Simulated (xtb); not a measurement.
# [MoSF5]2− ([MoSF5]2-) at GFN1-xTB

Aim: the vertical doublet–quartet gap of [MoSF5]2− ([MoSF5]2-) at GFN1-xTB, from 2 runs. 

Program for the calculation: xtb 6.7.1.

2 further runs of the same task are left out: 2 set aside as unsound or not needed.

**1. The structure to begin with**

[MoSF5]2−: 7 atoms, total charge -2, spin state doublet. SMILES: `[F][Mo-2]([F])([F])([F])([F])=[S]`. Geometry: a GFN2-xTB relaxation, a rough one for these elements and not checked as a minimum.

Bond lengths: Mo1–S2 2.153 Å, Mo1–F3 2.015 Å, Mo1–F4 1.999 Å, Mo1–F5 1.996 Å, Mo1–F6 1.998 Å, Mo1–F7 1.999 Å. Some angles: S2–Mo1–F3 179.7°, S2–Mo1–F4 98.0°, S2–Mo1–F5 98.5°, S2–Mo1–F6 98.4°, S2–Mo1–F7 98.1°, F3–Mo1–F4 81.7°, F3–Mo1–F5 81.8°, F3–Mo1–F6 81.8°, F3–Mo1–F7 81.8°, F4–Mo1–F5 163.5°.

**2. Energy and forces at GFN1-xTB**

input.xyz

```xyz
7
F5MoS
Mo    -0.00322     0.00081     0.14348
S     -0.01169    -0.01335     2.29638
F      0.01571     0.00908    -1.87150
F      1.97778     0.00610    -0.12555
F     -1.97568    -0.00556    -0.15926
F     -0.00656     1.97921    -0.13410
F      0.00366    -1.97630    -0.14945
```

Launch:

```console
xtb input.xyz --chrg -2 --uhf 1 --grad --gfn1 > run.log
```

What it wrote:

```text
* xtb version 6.7.1
[...]
[WARNING] Please study the warnings concerning your input carefully
-1- prog_main_parseArguments: The use of '--gfn1' is discouraged, please use '--gfn 1' next time
########################################################################
[...]
          :  # basis functions                  40          :
[...]
          :  # electrons                        49          :
[...]
          :  Hamiltonian                  GFN1-xTB          :
[...]
          :  net charge                         -2          :
          :  unpaired electrons                  1          :
[...]
   *** convergence criteria satisfied after 10 iterations ***
[...]
         ::                     SUMMARY                     ::
         :::::::::::::::::::::::::::::::::::::::::::::::::::::
         :: total energy             -32.062081226814 Eh    ::
         :: gradient norm              0.029815987602 Eh/a0 ::
         :: HOMO-LUMO gap              0.795189027084 eV    ::
         ::.................................................::
         :: SCC energy               -32.089112985208 Eh    ::
         :: -> electrostatic           0.691579119304 Eh    ::
         :: repulsion energy           0.029670146382 Eh    ::
         :: dispersion energy         -0.002638387988 Eh    ::
         :: halogen bond corr.         0.000000000000 Eh    ::
         :: add. restraining           0.000000000000 Eh    ::
         :: total charge              -2.000000000000 e     ::
         :::::::::::::::::::::::::::::::::::::::::::::::::::::
[...]
        25        1.0000            0.0425884               1.1589 (HOMO)
        26        0.0000            0.0718111               1.9541 (LUMO)
[...]
     #   Z sym  total        # sym  WBO       # sym  WBO       # sym  WBO
 ---------------------------------------------------------------------------
     1  42      5.426 --     2      2.008     5      0.686     7      0.685
                             6      0.685     4      0.685     3      0.678
     2  16      2.176 --     1      2.008
     3   9      0.798 --     1      0.678
     4   9      0.771 --     1      0.685
     5   9      0.772 --     1      0.686
     6   9      0.771 --     1      0.685
     7   9      0.771 --     1      0.685
 ---------------------------------------------------------------------------
[...]
          | TOTAL ENERGY              -32.062081226814 Eh   |
          | GRADIENT NORM               0.029815987602 Eh/α |
          | HOMO-LUMO GAP               0.795189027084 eV   |
           -------------------------------------------------
[...]
```

Standard error:

```text
normal termination of xtb
```

Run time: 0.034 s. Hardware: 1 thread of Arm Neoverse N1, shared host.

**3. The quartet**

input.inp

```
$chrg -2
$spin 3
$end
```

geom.xyz

```xyz
7
[MoSF5]2-
Mo    -0.00322000     0.00081000     0.14348000
S     -0.01169000    -0.01335000     2.29638000
F      0.01571000     0.00908000    -1.87150000
F      1.97778000     0.00610000    -0.12555000
F     -1.97568000    -0.00556000    -0.15926000
F     -0.00656000     1.97921000    -0.13410000
F      0.00366000    -1.97630000    -0.14945000
```

Launch:

```console
xtb geom.xyz --gfn 1 -I input.inp --json --grad | tee xtb.out
```

What it wrote:

```text
* xtb version 6.7.1
[...]
          :  # basis functions                  40          :
[...]
          :  # electrons                        49          :
[...]
          :  Hamiltonian                  GFN1-xTB          :
[...]
          :  net charge                         -2          :
          :  unpaired electrons                  3          :
[...]
   *** convergence criteria satisfied after 17 iterations ***
[...]
         ::                     SUMMARY                     ::
         :::::::::::::::::::::::::::::::::::::::::::::::::::::
         :: total energy             -31.917708110956 Eh    ::
         :: gradient norm              0.149204688070 Eh/a0 ::
         :: HOMO-LUMO gap              0.002496384142 eV    ::
         ::.................................................::
         :: SCC energy               -31.944739869350 Eh    ::
         :: -> electrostatic           0.660331325586 Eh    ::
         :: repulsion energy           0.029670146382 Eh    ::
         :: dispersion energy         -0.002638387988 Eh    ::
         :: halogen bond corr.         0.000000000000 Eh    ::
         :: add. restraining           0.000000000000 Eh    ::
         :: total charge              -1.999999999018 e     ::
         :::::::::::::::::::::::::::::::::::::::::::::::::::::
[...]
        26        0.5121            0.0785079               2.1363 (HOMO)
        27        0.4879            0.0785997               2.1388 (LUMO)
[...]
     #   Z sym  total        # sym  WBO       # sym  WBO       # sym  WBO
 ---------------------------------------------------------------------------
     1  42      4.310 --     2      1.026     5      0.666     6      0.664
                             4      0.663     7      0.663     3      0.629
     2  16      1.120 --     1      1.026
     3   9      0.704 --     1      0.629
     4   9      0.738 --     1      0.663
     5   9      0.739 --     1      0.666
     6   9      0.738 --     1      0.664
     7   9      0.737 --     1      0.663
 ---------------------------------------------------------------------------
[...]
          | TOTAL ENERGY              -31.917708110956 Eh   |
          | GRADIENT NORM               0.149204688070 Eh/α |
          | HOMO-LUMO GAP               0.002496384142 eV   |
           -------------------------------------------------
[...]
```

Standard error:

```text
normal termination of xtb
```

Wall time 0.042 s (1 thread of Arm Neoverse N1, shared host).

**4. Summary of results**

At GFN1-xTB:

```
                                        quantity         value
                           doublet: total energy  -32.06208 Eh
            doublet: HOMO energy (partly filled)       1.16 eV
                            doublet: LUMO energy       1.95 eV
                      doublet: dispersion energy  -6.93 kJ/mol
               doublet: largest force on an atom    1.397 eV/Å
                           quartet: total energy  -31.91771 Eh
            quartet: HOMO energy (partly filled)       2.14 eV
                            quartet: LUMO energy       2.14 eV
                      quartet: dispersion energy  -6.93 kJ/mol
               quartet: largest force on an atom    6.012 eV/Å
vertical energy of the quartet above the doublet      3.929 eV
```

What this shows: The method runs without spin polarisation, so open shells lack the exchange term that lowers high spin: such gaps come out too high and can have the wrong sign. The largest force (doublet) is 1.40 eV/Å: the shape isn't a stationary point for this species at this level. At this shape the quartet lies 3.93 eV (91 kcal/mol) above the doublet. For an anion a state so high probably lies above electron detachment. Mulliken charges (doublet) run from -0.63 on S2 to +1.50 on Mo1. The HOMO (doublet) lies at positive energy, 1.16 eV: the electron is unbound at this level or held by a compact basis; values depend on the basis. The HOMO (quartet) lies at positive energy, 2.14 eV: the electron is unbound at this level or held by a compact basis; values depend on the basis.
